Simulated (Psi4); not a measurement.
# CH4ClGeO (SMILES [CH3][Ge]([OH])[Cl]): UBLYP/6-31G(d) (spherical functions)

What is the vertical ionisation energy of CH4ClGeO at UBLYP/6-31G* (spherical functions)? 

Program for the calculation: Psi4 1.11.

### Step 1. The system as given

The species is CH4ClGeO (8 atoms), meant as a doublet with charge 0. As SMILES, `[CH3][Ge]([OH])[Cl]`. Geometry: relaxed at PBE0-D4/def2-TZVP. This is one conformer, not always the lowest.

Bond lengths: C1–Ge2 1.958 Å, Ge2–O3 1.780 Å, Ge2–Cl4 2.184 Å, C1–H5 1.090 Å, C1–H6 1.092 Å, C1–H7 1.089 Å, O3–H8 0.961 Å. Angles: C1–Ge2–O3 104.8°, C1–Ge2–Cl4 109.0°, O3–Ge2–Cl4 106.9°, Ge2–C1–H5 109.2°, Ge2–C1–H6 107.2°, Ge2–C1–H7 109.9°, Ge2–O3–H8 113.2°, H5–C1–H6 110.0°, H5–C1–H7 110.2°, H6–C1–H7 110.2°.

### Step 2. Energy and gradient at UBLYP/6-31G(d) (spherical functions)

The input, run.py:

```python
import psi4

psi4.set_memory('2200 MB')
psi4.set_num_threads(1)
psi4.core.set_output_file('run.log', False)

m = psi4.geometry("""
0 2
C
Ge 1 1.958491
O 2 1.779622 1 104.76059
Cl 2 2.18426 3 106.92189 1 115.56571
H 1 1.089691 2 109.18388 3 -62.43092
H 1 1.091562 5 110.03044 2 -117.36541
H 1 1.088647 5 110.24031 6 -121.80775
H 3 0.961049 2 113.17139 1 -160.4348
symmetry c1
no_reorient
no_com
""")

psi4.set_options({
    'basis': '6-31G*',
    'reference': 'uks',
    'puream': True,
    'e_convergence': 1e-09,
    'd_convergence': 1e-08,
    'scf_type': 'pk',
    'dft_radial_points': 99,
    'dft_spherical_points': 590,
    'maxiter': 100,
})

e_tot, wfn = psi4.gradient("blyp", return_wfn=True)
psi4.oeprop(wfn, "WIBERG_LOWDIN_INDICES", "MAYER_INDICES", "MULLIKEN_CHARGES", title="BLYP")
print('gradient / Eh bohr^-1')
print(e_tot.np.round(6))
print(f'energy = {wfn.energy():.10f} Eh')
```

Command:

```sh
python run.py
```

run.log:

```text
[...]
  Running in c1 symmetry.
[...]
  Nuclear repulsion =  363.285780138025018
[...]
  Multiplicity = 2
[...]
  Nalpha       = 34
  Nbeta        = 33
[...]
    Number of basis functions: 86
[...]
   @UKS iter   1: -2650.84060525039695   -1.60699e+00   3.40823e-02 ADIIS/DIIS
[...]
   @UKS iter  15: -2652.67868239452173    9.09495e-13   4.44058e-09 DIIS
[...]
   @S^2 Observed:                7.511731857E-01
[...]
  @UKS Final Energy: -2652.67868239452173
   => Energetics <=
    Nuclear Repulsion Energy =            363.2857801380250180
    One-Electron Energy =               -4410.7215292580713140
    Two-Electron Energy =                1517.5884664796442394
    DFT Exchange-Correlation Energy =    -122.8313997541194027
    Empirical Dispersion Energy =           0.0000000000000000
    VV10 Nonlocal Energy =                  0.0000000000000000
    Total Energy =                      -2652.6786823945217293
  UHF NO Occupations:
  HONO-2 :   32  A 1.9999140
  HONO-1 :   33  A 1.9996345
[...]
 Multipole Moments:
 ------------------------------------------------------------------------------------
     Multipole            Electronic (a.u.)      Nuclear  (a.u.)        Total (a.u.)
 ------------------------------------------------------------------------------------
 L = 1.  Multiply by 2.5417464519 to convert [e a0] to [Debye]
 Dipole X            :          2.1055603           -1.6435446            0.4620157
 Dipole Y            :          2.3941981           -2.5595423           -0.1653442
 Dipole Z            :          5.4324446           -5.7336452           -0.3012006
 Magnitude           :                                                    0.5757769
[...]
  -Total Gradient:
     Atom            X                  Y                   Z
    ------   -----------------  -----------------  -----------------
       1        0.001317561050     0.001391408868     0.008766890768
       2       -0.018089794685    -0.015161022710    -0.005408635494
       3       -0.006423316003     0.020563996627     0.014069523274
       4        0.017829627546    -0.008352403563    -0.006008674100
       5       -0.005631037266     0.002784810587     0.002070316113
       6        0.004955815670     0.003192357039     0.002550086030
       7        0.000237968291    -0.006275383876     0.001974906851
       8        0.005808968652     0.001850304322    -0.018030888478
[...]
  Mulliken Charges: (a.u.)
   Center  Symbol    Alpha    Beta     Spin     Total
       1     C     3.31936  3.16156  0.15780 -0.48092
       2    GE    16.14637 15.53347  0.61290  0.32016
       3     O     4.35854  4.22579  0.13274 -0.58433
       4    CL     8.64827  8.54890  0.09937 -0.19716
       5     H     0.40909  0.41528 -0.00619  0.17563
       6     H     0.41503  0.40073  0.01430  0.18424
       7     H     0.40942  0.41558 -0.00616  0.17500
       8     H     0.29393  0.29869 -0.00476  0.40738
   Total alpha = 34.00000, Total beta = 33.00000, Total charge =  0.00000
[...]
```

Standard output:

```text
gradient / Eh bohr^-1
[[ 0.001318  0.001391  0.008767]
 [-0.01809  -0.015161 -0.005409]
 [-0.006423  0.020564  0.01407 ]
 [ 0.01783  -0.008352 -0.006009]
 [-0.005631  0.002785  0.00207 ]
 [ 0.004956  0.003192  0.00255 ]
 [ 0.000238 -0.006275  0.001975]
 [ 0.005809  0.00185  -0.018031]]
energy = -2652.6786823945 Eh
```

Run time: 20 s. Hardware: 1 thread of AMD EPYC 9R45 (Zen 5), shared host; peak memory 1.2 GiB.

### Step 3. The singlet cation

The input, input.inp:

```
memory 2.2 GB

molecule molecule1 {
  1 1
  C
  Ge 1 1.958491
  O 2 1.779622 1 104.76059
  Cl 2 2.18426 3 106.92189 1 115.56571
  H 1 1.089691 2 109.18388 3 -62.43092
  H 1 1.091562 5 110.03044 2 -117.36541
  H 1 1.088647 5 110.24031 6 -121.80775
  H 3 0.961049 2 113.17139 1 -160.4348
  units angstrom
  symmetry c1
  no_reorient
  no_com
}

set {
  basis                6-31G*
  puream               true
  e_convergence        1e-09
  d_convergence        1e-08
  scf_type             pk
  dft_radial_points    99
  dft_spherical_points 590
}

E, wfn = gradient('blyp', return_wfn=True)
print_variables()
```

Command:

```sh
psi4 -i input.inp -o input.out -n 1
```

input.out, cut to the lines that bear on the results:

```text
[...]
  Running in c1 symmetry.
[...]
  Nuclear repulsion =  363.285780138025018
[...]
  Multiplicity = 1
[...]
  Nalpha       = 33
  Nbeta        = 33
[...]
    Number of basis functions: 86
[...]
   @RKS iter   1: -2650.52832863048843   -1.29472e+00   3.40827e-02 DIIS/ADIIS
[...]
   @RKS iter  15: -2652.38834992405145   -2.27374e-12   3.58443e-09 DIIS
[...]
  @RKS Final Energy: -2652.38834992405145
   => Energetics <=
    Nuclear Repulsion Energy =            363.2857801380250180
    One-Electron Energy =               -4394.1494519409534405
    Two-Electron Energy =                1500.9606232453661505
    DFT Exchange-Correlation Energy =    -122.4853013664890256
    Empirical Dispersion Energy =           0.0000000000000000
    VV10 Nonlocal Energy =                  0.0000000000000000
    Total Energy =                      -2652.3883499240514539
[...]
 Multipole Moments:
 ------------------------------------------------------------------------------------
     Multipole            Electronic (a.u.)      Nuclear  (a.u.)        Total (a.u.)
 ------------------------------------------------------------------------------------
 L = 1.  Multiply by 2.5417464519 to convert [e a0] to [Debye]
 Dipole X            :          2.3787113           -1.6435446            0.7351667
 Dipole Y            :          2.4869983           -2.5595423           -0.0725440
 Dipole Z            :          5.2393601           -5.7336452           -0.4942851
 Magnitude           :                                                    0.8888478
[...]
  -Total Gradient:
     Atom            X                  Y                   Z
    ------   -----------------  -----------------  -----------------
       1       -0.019309119209    -0.011646284355     0.018348047863
       2        0.042711117274     0.017661544510     0.006866486262
       3       -0.020873144324    -0.012468425023     0.013401877589
       4       -0.014116254302    -0.004744204092    -0.005786010583
       5       -0.006619290616     0.002694744018     0.000596316557
       6        0.009065112406     0.005861631085    -0.009006763327
       7       -0.000347943784    -0.007137945705     0.000462972541
       8        0.009494686112     0.009772722376    -0.024899165571
[...]
```

It took 14 s on 1 thread of AMD EPYC 9R45 (Zen 5), shared host; peak memory 1.2 GiB.

### Step 4. What came out

At UBLYP/6-31G* (spherical functions):

| quantity | value |
| --- | --- |
| doublet CH4ClGeO: total energy | -2652.67868 Eh |
| doublet CH4ClGeO: dipole moment | 1.46 D |
| doublet CH4ClGeO: HOMO energy (highest over α and β) | -4.75 eV |
| doublet CH4ClGeO: LUMO energy (lowest over α and β) | -3.83 eV |
| doublet CH4ClGeO: ⟨S²⟩ | 0.751 |
| doublet CH4ClGeO: largest force on an atom | 1.323 eV/Å |
| singlet cation: total energy | -2652.38835 Eh |
| singlet cation: HOMO energy | -13.00 eV |
| singlet cation: LUMO energy | -11.01 eV |
| singlet cation: HOMO–LUMO gap | 1.99 eV |
| singlet cation: largest force on an atom | 2.403 eV/Å |
| vertical ionisation energy (to the singlet cation) | 7.900 eV |

**Reading.** The vertical ionisation energy comes to 7.90 eV (762 kJ/mol). The largest force (doublet CH4ClGeO) is 1.32 eV/Å: the shape isn't a stationary point for this species at this level. Only the singlet of the ionised species was computed; a triplet could lie lower.
